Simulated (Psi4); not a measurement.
# SnF4 (SMILES [F][Sn]([F])([F])[F]) at B2PLYP/def2-SVP (core potential, density fitting for correlation)

What is the vertical ionisation energy of SnF4 at B2PLYP/def2-SVP (core potential, density fitting for correlation)? 

The results are computed with Psi4 1.11.

16 further runs of the same task are left out: 16 that didn't finish.

**1. The structure to begin with**

SnF4: 5 atoms, total charge 0, spin state singlet. SMILES: `[F][Sn]([F])([F])[F]`. The coordinates come from a PBE0-D4/def2-TZVP relaxation.

Bond lengths: F1–Sn2 1.876 Å, Sn2–F3 1.876 Å, Sn2–F4 1.876 Å, Sn2–F5 1.876 Å. Angles: F1–Sn2–F3 109.5°, F1–Sn2–F4 109.5°, F1–Sn2–F5 109.5°, F3–Sn2–F4 109.5°, F3–Sn2–F5 109.5°, F4–Sn2–F5 109.5°.

**2. A single-point energy at B2PLYP/def2-SVP (core potential, density fitting for correlation)**

File input.in:

```
memory 2200 mb

molecule m {
  F
  Sn 1 r2
  F 2 r3 1 a3
  F 2 r4 3 a4 1 d4
  F 2 r5 3 a5 1 d5

  r2 = 1.876341
  r3 = 1.876294
  a3 = 109.4565
  r4 = 1.876316
  a4 = 109.4814
  d4 = 120.00498
  r5 = 1.876359
  a5 = 109.48346
  d5 = -120.00533
  symmetry c1
}

set {
  puream true
  e_convergence 1e-09
  d_convergence 1e-08
  scf_type pk
  dft_radial_points 99
  dft_spherical_points 590
  num_frozen_docc 8
}

energy_value, wavefunction = energy("b2plyp/def2-SVP", return_wfn=True)
```

The run is started by

```sh
$ psi4 -i input.in -o input.out -n 1
```

input.out:

```text
[...]
    !!!  WARNING: ECP capability is in beta. Please check occupations closely.  !!!
[...]
  Running in c1 symmetry.
[...]
  Nuclear repulsion =  307.301561995961947
[...]
  Multiplicity = 1
[...]
  Nalpha       = 29
  Nbeta        = 29
[...]
    Number of basis functions: 82
[...]
   @RKS iter   1:  -612.39346934373157   -2.11646e+00   9.21505e-03 DIIS/ADIIS
[...]
   @RKS iter  10:  -612.59587001308932   -2.27374e-12   3.87734e-09 DIIS
[...]
    Orbital Energies [Eh]
    ---------------------
    Doubly Occupied:
       1A    -25.375351     2A    -25.375335     3A    -25.375332
       4A    -25.375328     5A     -5.543146     6A     -3.823766
       7A     -3.823766     8A     -3.823761     9A     -1.367363
      10A     -1.367352    11A     -1.367337    12A     -1.342031
      13A     -1.275434    14A     -1.275428    15A     -1.234258
      16A     -1.234237    17A     -1.234234    18A     -0.668532
      19A     -0.575496    20A     -0.575482    21A     -0.575479
      22A     -0.536792    23A     -0.536783    24A     -0.525496
      25A     -0.525491    26A     -0.525484    27A     -0.523764
      28A     -0.523755    29A     -0.523753
[...]
  @RKS Final Energy:  -612.59587001308932
   => Energetics <=
    Nuclear Repulsion Energy =            307.3015619959619471
    One-Electron Energy =               -1545.5532581632164693
    Two-Electron Energy =                 654.4750533215166115
    DFT Exchange-Correlation Energy =     -28.8192271673513858
    Empirical Dispersion Energy =           0.0000000000000000
    VV10 Nonlocal Energy =                  0.0000000000000000
    Total Energy =                       -612.5958700130893249
[...]
 Multipole Moments:
 ------------------------------------------------------------------------------------
     Multipole            Electronic (a.u.)      Nuclear  (a.u.)        Total (a.u.)
 ------------------------------------------------------------------------------------
 L = 1.  Multiply by 2.5417464519 to convert [e a0] to [Debye]
 Dipole X            :         -0.0000875            0.0000652           -0.0000223
 Dipole Y            :         -0.0019655            0.0016750           -0.0002905
 Dipole Z            :          0.0007791           -0.0006639            0.0001151
 Magnitude           :                                                    0.0003132
[...]
```

It took 12 s on 1 thread of AMD EPYC 7R43 (Zen 3), shared host; peak memory 0.75 GiB.

**3. The doublet cation**

File job.in:

```
memory 2.2 GB

molecule mol {
  1 2
  F
  Sn 1 1.876341
  F 2 1.876294 1 109.4565
  F 2 1.876316 3 109.4814 1 120.00498
  F 2 1.876359 3 109.48346 1 -120.00533
  units angstrom
  symmetry c1
  no_reorient
  no_com
}

set {
  basis def2-SVP
  reference uks
  puream true
  e_convergence 1e-09
  d_convergence 1e-08
  scf_type pk
  dft_radial_points 99
  dft_spherical_points 590
  num_frozen_docc 8
  maxiter 100
}

energy('b2plyp')
```

The run is started by

```sh
$ psi4 -n 1 job.in job.out
```

job.out:

```text
[...]
    !!!  WARNING: ECP capability is in beta. Please check occupations closely.  !!!
[...]
  Running in c1 symmetry.
[...]
  Nuclear repulsion =  307.301561995961947
[...]
  Multiplicity = 2
[...]
  Nalpha       = 29
  Nbeta        = 28
[...]
    Number of basis functions: 82
[...]
   @UKS iter   1:  -611.84687177016042   -1.62990e+00   8.20326e-03 DIIS/ADIIS
[...]
   @UKS iter  43:  -612.04039742024861    8.04903e-11   5.23690e-09 DIIS
[...]
   @S^2 Observed:                7.580735038E-01
[...]
    Orbital Energies [Eh]
    ---------------------
    Alpha Occupied:
       1A    -25.916665     2A    -25.611218     3A    -25.611159
       4A    -25.591802     5A     -5.807226     6A     -4.093193
       7A     -4.084931     8A     -4.083978     9A     -1.864548
      10A     -1.608592    11A     -1.602668    12A     -1.581818
      13A     -1.538895    14A     -1.538383    15A     -1.517870
      16A     -1.481762    17A     -1.474118    18A     -1.116378
      19A     -1.067399    20A     -1.025698    21A     -0.860003
      22A     -0.791427    23A     -0.782625    24A     -0.767031
      25A     -0.755725    26A     -0.747162    27A     -0.744475
      28A     -0.737529    29A     -0.734754
    Alpha Virtual:
[...]
  @UKS Final Energy:  -612.04039742024861
   => Energetics <=
    Nuclear Repulsion Energy =            307.3015619959619471
    One-Electron Energy =               -1529.4049885058484506
    Two-Electron Energy =                 638.6563284645552585
    DFT Exchange-Correlation Energy =     -28.5932993749173328
    Empirical Dispersion Energy =           0.0000000000000000
    VV10 Nonlocal Energy =                  0.0000000000000000
    Total Energy =                       -612.0403974202486097
[...]
 Multipole Moments:
 ------------------------------------------------------------------------------------
     Multipole            Electronic (a.u.)      Nuclear  (a.u.)        Total (a.u.)
 ------------------------------------------------------------------------------------
 L = 1.  Multiply by 2.5417464519 to convert [e a0] to [Debye]
 Dipole X            :         -0.0003070            0.0000652           -0.0002419
 Dipole Y            :         -1.7971841            0.0016750           -1.7955091
 Dipole Z            :          0.7471678           -0.0006639            0.7465039
 Magnitude           :                                                    1.9445105
[...]
```

Wall time 60 s (1 thread of AMD EPYC 7R43 (Zen 3), shared host); peak memory 0.75 GiB.

**4. Summary of results**

Level: B2PLYP/def2-SVP (core potential, density fitting for correlation), 8 core orbitals frozen.

```
                                                                quantity          value
                                              singlet SnF4: total energy  -612.87740 Eh
                         singlet SnF4: HOMO energy (SCF part's orbitals)      -14.25 eV
                         singlet SnF4: LUMO energy (SCF part's orbitals)       -2.09 eV
                       singlet SnF4: HOMO–LUMO gap (SCF part's orbitals)       12.17 eV
                                            doublet cation: total energy  -612.31362 Eh
doublet cation: HOMO energy (SCF part's orbitals) (highest over α and β)      -19.91 eV
 doublet cation: LUMO energy (SCF part's orbitals) (lowest over α and β)      -16.05 eV
                                                    doublet cation: ⟨S²⟩          0.758
                      vertical ionisation energy (to the doublet cation)      15.341 eV
```

Removing an electron at fixed nuclei costs 15.34 eV (354 kcal/mol). The negative HOMO energy of the first species, 14.25 eV, lies 1.09 eV below that difference.
